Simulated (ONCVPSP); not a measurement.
# Ag: variants of one ONCV potential

One potential is built and tested. Then one design choice at a time is changed, to learn what it costs or gains.

The numbers are computed with ONCVPSP 4.0.1 (BLYP, fully relativistic, spin-unpolarised reference atom).

## 1. Settings

Typed settings, in words:

```json
{"element": "silver (Ag, Z = 47)", "type": "optimised norm-conserving Vanderbilt (ONCV)", "frozen core": "[Kr]", "valence charge": "11", "reference configuration": "4d10 5s0.5 5p0.5", "partial waves": "5s: rc 2.05 bohr, ncon 4, nbas 8, qcut 3.1 1/bohr, 2 projectors, debl 1.5 Ha; 5p: rc 4.00 bohr, ncon 5, nbas 8, qcut 2.3 1/bohr, 1 projector; 4d: rc 1.20 bohr, ncon 4, nbas 8, qcut 8.8 1/bohr, local", "local potential": "the d channel", "core correction": "polynomial model core, fcfact 0.25"}
```

An earlier all-electron run gives the scale for the radii.

All-electron outer shells of the reference configuration (BLYP, scalar-relativistic, ld1.x):

| shell | level (eV) | outermost node (bohr) | outermost maximum (bohr) |
| --- | --- | --- | --- |
| 4s | -96.01 | 0.44 | 0.82 |
| 4p | -59.51 | 0.44 | 0.87 |
| 4d | -8.38 | 0.43 | 1.04 |
| 5s | -5.19 | 1.11 | 2.46 |
| 5p | -1.28 | 1.25 | 3.67 |

## 2. The first potential

Contents of Ag.dat:

```
# ATOM AND REFERENCE CONFIGURATION
# atsym  z   nc   nv     iexc    psfile
  Ag 47.00    8    3  -106131      upf
#
#   n    l    f
    1    0    2.00
    2    0    2.00
    2    1    6.00
    3    0    2.00
    3    1    6.00
    3    2   10.00
    4    0    2.00
    4    1    6.00
    4    2   10.00
    5    0    0.50
    5    1    0.50
#
# PSEUDOPOTENTIAL AND OPTIMIZATION
# lmax
    2
#
#   l,   rc,      ep,       ncon, nbas, qcut
    0    2.05    0.00    4    8    3.10
    1    4.00    0.00    5    8    2.30
    2    1.20    0.00    4    8    8.80
#
# LOCAL POTENTIAL
# lloc, lpopt,  rc(5),   dvloc0
    2    5    1.20    0.00
#
# VANDERBILT-KLEINMAN-BYLANDER PROJECTORs
# l, nproj, debl
    0    2    1.50
    1    1    1.40
    2    0    1.50
#
# MODEL CORE CHARGE
# icmod, fcfact, rcfact
    1    0.25    0.00
#
# LOG DERIVATIVE ANALYSIS
# epsh1, epsh2, depsh
   -2.00    5.00    0.02
#
# OUTPUT GRID
# rlmax, drl
    6.00    0.01
#
# TEST CONFIGURATIONS
# ncnf
    4
# nvcnf
#   n    l    f
    3
    4    2   10.00
    5    0    1.00
    5    1    0.00
#
    3
    4    2   10.00
    5    0    0.00
    5    1    0.00
#
    3
    4    2    9.00
    5    0    0.00
    5    1    0.00
#
    3
    4    2    9.00
    5    0    1.00
    5    1    0.00
#
```

The run is started by

```
oncvpspr.x < Ag.dat > Ag.out
```

What the program wrote to Ag.out (without the consistency checks and plot data):

```text
ONCVPSP  (Optimized Norm-Conservinng Vanderbilt PSeudopotential)
relativistic version 4.0.1

#   n    l    f        energy (Ha)
    1    0    2.00    -9.3052438D+02
    2    0    2.00    -1.3700202D+02
    2    1    6.00    -1.2088223D+02    -1.2732891D+02
    3    0    2.00    -2.5136969D+01
    3    1    6.00    -2.0152064D+01    -2.1289489D+01
    3    2   10.00    -1.3108047D+01    -1.3337133D+01
    4    0    2.00    -3.5262007D+00
    4    1    6.00    -2.1275664D+00    -2.3155105D+00
    4    2   10.00    -2.9973132D-01    -3.2033281D-01
    5    0    0.50    -1.9068432D-01
    5    1    0.50    -4.5642172D-02    -5.0477804D-02

Reference configufation results
  iterations    38
  all-electron total energy (Ha)   -5.31775524D+03

Begin loop to  construct optimized pseudo wave functions
and semi-local pseudopoentials for all angular momenta

   Wellstate for l =  0  n =  6 kap= -1
     eigenvalue =   1.3093
     asymptotic potential =   1.8093
     half-point radius =  3.4241

Calculating optimized projector #   1

 for l=   0

    Fraction of norm inside rc  0.184275
    Optimizing pswf for qcut=   3.09 a_B^-1,  ecut=   4.78 Ha
    Residual kinetic energy error=  2.92D-04 Ha

    Energy error per electron        Cutoff
         Ha          eV             Ha
         0.01000     0.27211        2.55
         0.00100     0.02721        4.02
         0.00010     0.00272        8.23
         0.00001     0.00027       37.19

Calculating optimized projector #   2

 for l=   0

    Fraction of norm inside rc  0.233451
    Optimizing pswf for qcut=   3.09 a_B^-1,  ecut=   4.78 Ha
    Residual kinetic energy error=  1.52D-02 Ha

    Energy error per electron        Cutoff
         Ha          eV             Ha
         0.01000     0.27211        7.30
         0.00100     0.02721       47.26
         0.00010     0.00272       57.06
         0.00001     0.00027       74.10

Calculating optimized projector #   1

 for l=   1

    Fraction of norm inside rc  0.374651
    Optimizing pswf for qcut=   2.30 a_B^-1,  ecut=   2.65 Ha
    Residual kinetic energy error=  7.16D-05 Ha

    Energy error per electron        Cutoff
         Ha          eV             Ha
         0.01000     0.27211        0.51
         0.00100     0.02721        0.90
         0.00010     0.00272        2.35
         0.00001     0.00027        9.60

Calculating optimized projector #   1

 for l=   1

    Fraction of norm inside rc  0.417106
    Optimizing pswf for qcut=   2.30 a_B^-1,  ecut=   2.65 Ha
    Residual kinetic energy error=  6.03D-05 Ha

    Energy error per electron        Cutoff
         Ha          eV             Ha
         0.01000     0.27211        0.56
         0.00100     0.02721        1.01
         0.00010     0.00272        1.98
         0.00001     0.00027        9.45

Calculating optimized projector #   1

 for l=   2

    Fraction of norm inside rc  0.440130
    Optimizing pswf for qcut=   8.82 a_B^-1,  ecut=  38.86 Ha
    Residual kinetic energy error=  1.38D-04 Ha

    Energy error per electron        Cutoff
         Ha          eV             Ha
         0.01000     0.27211       25.78
         0.00100     0.02721       33.06
         0.00010     0.00272       40.15
         0.00001     0.00027      137.70

Calculating optimized projector #   1

 for l=   2

    Fraction of norm inside rc  0.453961
    Optimizing pswf for qcut=   8.82 a_B^-1,  ecut=  38.86 Ha
    Residual kinetic energy error=  1.65D-04 Ha

    Energy error per electron        Cutoff
         Ha          eV             Ha
         0.01000     0.27211       26.24
         0.00100     0.02721       33.51
         0.00010     0.00272       42.00
         0.00001     0.00027      142.07

Construct Vanderbilt / Kleinmman-Bylander projectors

B matrix Hermiticity error, ll=  0  kap= -1
   1   2    8.5502D-05

  Orthonormal projector coefficients  9.4531E+00  1.6169E+00

 Orthonormal scalar projector coefficients, l =  1
  2.4833E+00  8.0962E-04

 Orthonormal spin-orbit projector coefficients, l =  1
 -1.2494E-01  3.2184E-02

 Orthonormal scalar projector coefficients, l =  2

 Orthonormal spin-orbit projector coefficients, l =  2

Model core correction analysis
  based on d2Exc/dn_idn_j

d2excae - all-electron derivatives

   -1.477308D-02   -5.647573D-03   -2.076826D-03
   -5.609066D-03   -1.628309D-02   -9.328925D-03
   -1.997624D-03   -8.699660D-03   -5.911756D-03

d2excps - pseudofunction derivatives with no core correction

   -2.807465D-02   -8.386746D-03   -3.064460D-03
   -8.322681D-03   -2.142069D-02   -1.211383D-02
   -2.933268D-03   -1.107013D-02   -7.468287D-03

rms 2nd derivative error    5.119048E-03

Polynomial model core charge

d2excps - pseudofunction derivatives with core correction

   -2.078335D-02   -7.516774D-03   -2.822516D-03
   -7.452821D-03   -2.042581D-02   -1.176015D-02
   -2.691257D-03   -1.071569D-02   -7.319976D-03

rms 2nd derivative error    2.851401E-03

Pseudoatom total energy  -37.586775

Diagnostic tests using Vanderbilt-Kleinman-Bylander pseudopotentials
  relativistic with J = L +/- 1/2 projectors

   l  kap   rcore       rmatch      e in        delta e    norm test   slope test

   0  -1   2.0595053   2.1220363  -0.1906843  -0.0000000   1.0000232   1.0000172
   0  -1   2.0595053   2.1220363   1.3093157   0.0000046   1.0001714   1.0001714

   1  -2   4.0007257   4.1221964  -0.0456422  -0.0000001   0.9999999   1.0000056
   1   1   4.0007257   4.1221964  -0.0504778   0.0000001   1.0000003   0.9999985

   2  -3   1.2021112   1.2386099  -0.2997313  -0.0081247   0.9984148   0.9699642
   2   2   1.2021112   1.2386099  -0.3203328   0.0124768   1.0022033   1.0452875

Diagnostic tests using Vanderbilt-Kleinman-Bylander pseudopotentials
  relativistic with scalar and spin-orbit non-local projectors

   l  kap   rcore       rmatch      e in        delta e    norm test   slope test

   0  -1   2.0595053   2.1220363  -0.1906843  -0.0000000   1.0000232   1.0000172
   0  -1   2.0595053   2.1220363   1.3093157   0.0000046   1.0001714   1.0001714

   1  -2   4.0007257   4.1221964  -0.0456422  -0.0000558   0.9998144   0.9938563
   1   1   4.0007257   4.1221964  -0.0504778  -0.0000665   0.9998701   0.9955484

   2  -3   1.2021112   1.2386099  -0.2997313  -0.0081247   0.9984148   0.9699642
   2   2   1.2021112   1.2386099  -0.3203328   0.0124768   1.0022033   1.0452875

Ghost test for J = L + 1/2

 Testing for bound ghosts
   n   l    E NL Schr. Eq   E Basis Diag.   E Cutoff

       0                       -2.658242     61.23  WARNING - GHOST(-)
   1   0       -0.190684       -0.176857     61.23

       1                       -1.479491     13.82  WARNING - GHOST(-)
   2   1       -0.045642       -0.043456     13.82

 Testing for highly-localized positive-energy ghosts
       l    <radius>/rc     E Basis Diag.   E Cutoff

Ghost test for J = L - 1/2

 Testing for bound ghosts
   n   l    E NL Schr. Eq   E Basis Diag.   E Cutoff

       0                       -2.658242     61.23  WARNING - GHOST(-)
   1   0       -0.190684       -0.176857     61.23

       1                       -1.305512     13.82  WARNING - GHOST(-)
   2   1       -0.050478       -0.048757     13.82

 Testing for highly-localized positive-energy ghosts
       l    <radius>/rc     E Basis Diag.   E Cutoff

Test configuration 0

   n   l kap    f        eae           eps        diff
   1   0  -1  2.0000 -930.52438487
   2   0  -1  2.0000 -137.00201654
   2   1  -2  4.0000 -120.88223012
   2   1   1  2.0000 -127.32891064
   3   0  -1  2.0000  -25.13696854
   3   1  -2  4.0000  -20.15206356
   3   1   1  2.0000  -21.28948866
   3   2  -3  6.0000  -13.10804698
   3   2   2  4.0000  -13.33713299
   4   0  -1  2.0000   -3.52620073
   4   1  -2  4.0000   -2.12756644
   4   1   1  2.0000   -2.31551050
   4   2  -3  6.0000   -0.29973132   -0.30785605   -8.12E-03
   4   2   2  4.0000   -0.32033281   -0.30785605    1.25E-02
   5   0  -1  0.5000   -0.19068432   -0.19068434   -2.12E-08
   5   1  -2  0.3333   -0.04564217   -0.04564226   -8.30E-08
   5   1   1  0.1667   -0.05047780   -0.05047774    6.08E-08

    Total energies and differences
      AE_ref= -5.31775524E+03  AE_tst= -5.31775524E+03  dif=  0.00E+00
      PS_ref= -3.75867749E+01  PS_tst= -3.75867749E+01  dif= -3.55E-14
      PSP excitation error=  3.55E-14

Test configuration 1

   n   l kap    f        eae           eps        diff
   1   0  -1  2.0000 -930.48598149
   2   0  -1  2.0000 -136.96478554
   2   1  -2  4.0000 -120.84496378
   2   1   1  2.0000 -127.29161998
   3   0  -1  2.0000  -25.09928625
   3   1  -2  4.0000  -20.11438516
   3   1   1  2.0000  -21.25182010
   3   2  -3  6.0000  -13.07047316
   3   2   2  4.0000  -13.29956467
   4   0  -1  2.0000   -3.48748009
   4   1  -2  4.0000   -2.08854168
   4   1   1  2.0000   -2.27658078
   4   2  -3  6.0000   -0.26154315   -0.27003478   -8.49E-03
   4   2   2  4.0000   -0.28204281   -0.27003477    1.20E-02
   5   0  -1  1.0000   -0.16370327   -0.16357229    1.31E-04
   5   1  -2  0.0000   -0.02723625   -0.02723625    0.00E+00
   5   1   1  0.0000   -0.03131017   -0.03131017    0.00E+00

    Total energies and differences
      AE_ref= -5.31775524E+03  AE_tst= -5.31782480E+03  dif= -6.96E-02
      PS_ref= -3.75867749E+01  PS_tst= -3.76563254E+01  dif= -6.96E-02
      PSP excitation error= -9.62E-06

Test configuration 2

   n   l kap    f        eae           eps        diff
   1   0  -1  2.0000 -930.78979218
   2   0  -1  2.0000 -137.26440887
   2   1  -2  4.0000 -121.14478999
   2   1   1  2.0000 -127.59154602
   3   0  -1  2.0000  -25.40016321
   3   1  -2  4.0000  -20.41526000
   3   1   1  2.0000  -21.55266526
   3   2  -3  6.0000  -13.37099526
   3   2   2  4.0000  -13.60007012
   4   0  -1  2.0000   -3.79172785
   4   1  -2  4.0000   -2.39390650
   4   1   1  2.0000   -2.58160032
   4   2  -3  6.0000   -0.56443733   -0.57223281   -7.80E-03
   4   2   2  4.0000   -0.58527823   -0.57223282    1.30E-02
   5   0  -1  0.0000   -0.42150992   -0.42150992    0.00E+00
   5   1  -2  0.0000   -0.23559284   -0.23559284    0.00E+00
   5   1   1  0.0000   -0.24521384   -0.24521384    0.00E+00

    Total energies and differences
      AE_ref= -5.31775524E+03  AE_tst= -5.31753547E+03  dif=  2.20E-01
      PS_ref= -3.75867749E+01  PS_tst= -3.73667393E+01  dif=  2.20E-01
      PSP excitation error= -2.65E-04

Test configuration 3

psatom_r: WARNING lschvkbb convergence error n,l,kap,iter=   2   1  -2

ea(ii),et,emin,emax -4.985492E-02 -5.484041E-02 -5.484041E-02 -5.484041E-02
run_config_r: WARNING for fully non-local PS atom,
 WARNING no output for configuration 4

Test configuration 4

   n   l kap    f        eae           eps        diff
   1   0  -1  2.0000 -930.95926986
   2   0  -1  2.0000 -137.44334441
   2   1  -2  4.0000 -121.32319668
   2   1   1  2.0000 -127.76971695
   3   0  -1  2.0000  -25.57605462
   3   1  -2  4.0000  -20.59114299
   3   1   1  2.0000  -21.72863554
   3   2  -3  6.0000  -13.54773608
   3   2   2  4.0000  -13.77685434
   4   0  -1  2.0000   -3.95433859
   4   1  -2  4.0000   -2.54951952
   4   1   1  2.0000   -2.73940231
   4   2  -3  5.4000   -0.69329505   -0.70697604   -1.37E-02
   4   2   2  3.6000   -0.71557112   -0.70697604    8.60E-03
   5   0  -1  1.0000   -0.47239230   -0.47127085    1.12E-03
   5   1  -2  0.0000   -0.26854038   -0.26854038    0.00E+00
   5   1   1  0.0000   -0.27997505   -0.27997505    0.00E+00

    Total energies and differences
      AE_ref= -5.31775524E+03  AE_tst= -5.31734581E+03  dif=  4.09E-01
      PS_ref= -3.75867749E+01  PS_tst= -3.71751629E+01  dif=  4.12E-01
      PSP excitation error= -2.19E-03
```

It took 6.5 s on 1 thread, shared host.

Densities times 4π (e/bohr³); a dash where the program caps the true core:

```
r (bohr)  pseudo valence  true core  model core
   0.200          0.3617          –       10.95
   0.600            8.76      41.68       9.553
   1.000           8.033      9.782       5.476
   1.400           3.197       1.73       1.618
   1.800           1.155     0.2522      0.2522
   2.200          0.4454    0.03603     0.03603
   2.600          0.1888   0.005249    0.005249
   3.000         0.08809  0.0007855   0.0007855
   3.400         0.04482  0.0001205   0.0001205
   3.800         0.02461  1.891e-05   1.891e-05
   4.200         0.01442   3.05e-06    3.05e-06
   4.600         0.00893  4.668e-07   4.668e-07
   5.000        0.005777      1e-07       1e-07
```

## 3. Transferability, from the output's test configurations

1 test gave no usable energy difference (4d9 5s0 5p0).

Excitation and ionisation energies from 4d10 5s0.5 5p0.5, with the error of the potential.

| valence configuration | charge | ΔE all-electron (eV) | error AE − PS (meV) |
| --- | --- | --- | --- |
| 4d10 5s1 5p0 | 0 | -1.893 | -0.3 |
| 4d10 5s0 5p0 | +1 | 5.980 | -7.2 |
| 4d9 5s1 5p0 | +1 | 11.141 | -60 |

## 4. Scattering by logarithmic derivatives

Taken from the files of the generation run. The phase is arctan(r·R′/R) of the radial function R, unwrapped, with energies in Ha. A pole is an energy at which the radial function vanishes at the test radius. The pseudo phase is shifted by a multiple of π to meet the all-electron one at the reference energy. Levels narrower than the energy grid can be missing from the poles. The last column is the largest difference on the grid between −0.5 and +0.5 Ha.

| channel | radius (bohr) | reference (Ha) | poles AE | poles PS | window around the reference with phases within 0.05 rad (Ha) | largest difference near zero (rad) |
| --- | --- | --- | --- | --- | --- | --- |
| s | 2.08 | -0.19 | 2.36 | 2.34 | below 3.4 | 0.000 |
| p3/2 | 4.05 | -0.05 | 0.27, 1.82, 4.21 | -1.47, 0.27, 1.58, 3.50 | -1.5 to 0.6 | 0.007 |
| p1/2 | 4.05 | -0.05 | 0.24, 1.76, 4.13 | -1.31, 0.24, 1.57, 3.50 | -1.3 to 0.6 | 0.006 |
| d5/2 | 1.22 | -0.30 | 3.12 | 3.07 | the whole range | 0.009 |
| d3/2 | 1.22 | -0.32 | 3.03 | 3.07 | the whole range | 0.013 |

Phases (rad) along the scan:

```
E (Ha)  d3/2 AE  d3/2 PS  d5/2 AE  d5/2 PS
 -1.98    0.339    0.351    0.362    0.351
 -1.62    0.038    0.054    0.069    0.054
 -1.26   -0.304   -0.285   -0.270   -0.285
 -0.90   -0.619   -0.601   -0.588   -0.601
 -0.54   -0.864   -0.849   -0.839   -0.849
 -0.18   -1.041   -1.029   -1.021   -1.029
  0.18   -1.169   -1.160   -1.153   -1.160
  0.54   -1.264   -1.256   -1.251   -1.256
  0.90   -1.336   -1.330   -1.326   -1.330
  1.26   -1.394   -1.389   -1.385   -1.389
  1.62   -1.441   -1.436   -1.433   -1.436
  1.98   -1.480   -1.477   -1.473   -1.477
  2.34   -1.515   -1.511   -1.508   -1.511
  2.70   -1.545   -1.542   -1.538   -1.542
  3.06   -1.573   -1.570   -1.566   -1.570
  3.42   -1.599   -1.596   -1.592   -1.596
  3.78   -1.624   -1.621   -1.617   -1.621
  4.14   -1.648   -1.646   -1.641   -1.646
  4.50   -1.672   -1.670   -1.665   -1.670
  4.86   -1.697   -1.695   -1.689   -1.695
```

## 5. Convergence and ghost test

From the same output: the cutoffs (Ha) at which the residual kinetic energy of the hardest occupied pseudo-wave falls to 1 and 0.1 mHa per electron are 34 Ha and 42 Ha.

The program's own ghost test: GHOST(-) flagged for s at -72.3 eV, p3/2 at -40.3 eV, p1/2 at -35.5 eV; no localised positive-energy state flagged.

Cutoff (Ha) at which the first wave of each channel reaches a given error (Ha per electron):

```
  error     s    p      d
1.0e-02   2.6  0.5   25.8
3.2e-03   3.4  0.7   29.7
1.0e-03   4.0  0.9   33.1
3.2e-04   5.0  1.2   36.3
1.0e-04   8.2  2.3   40.2
3.2e-05  21.4  5.1   64.3
1.0e-05  37.2  9.6  137.7
```

[end of part 1 of 2]
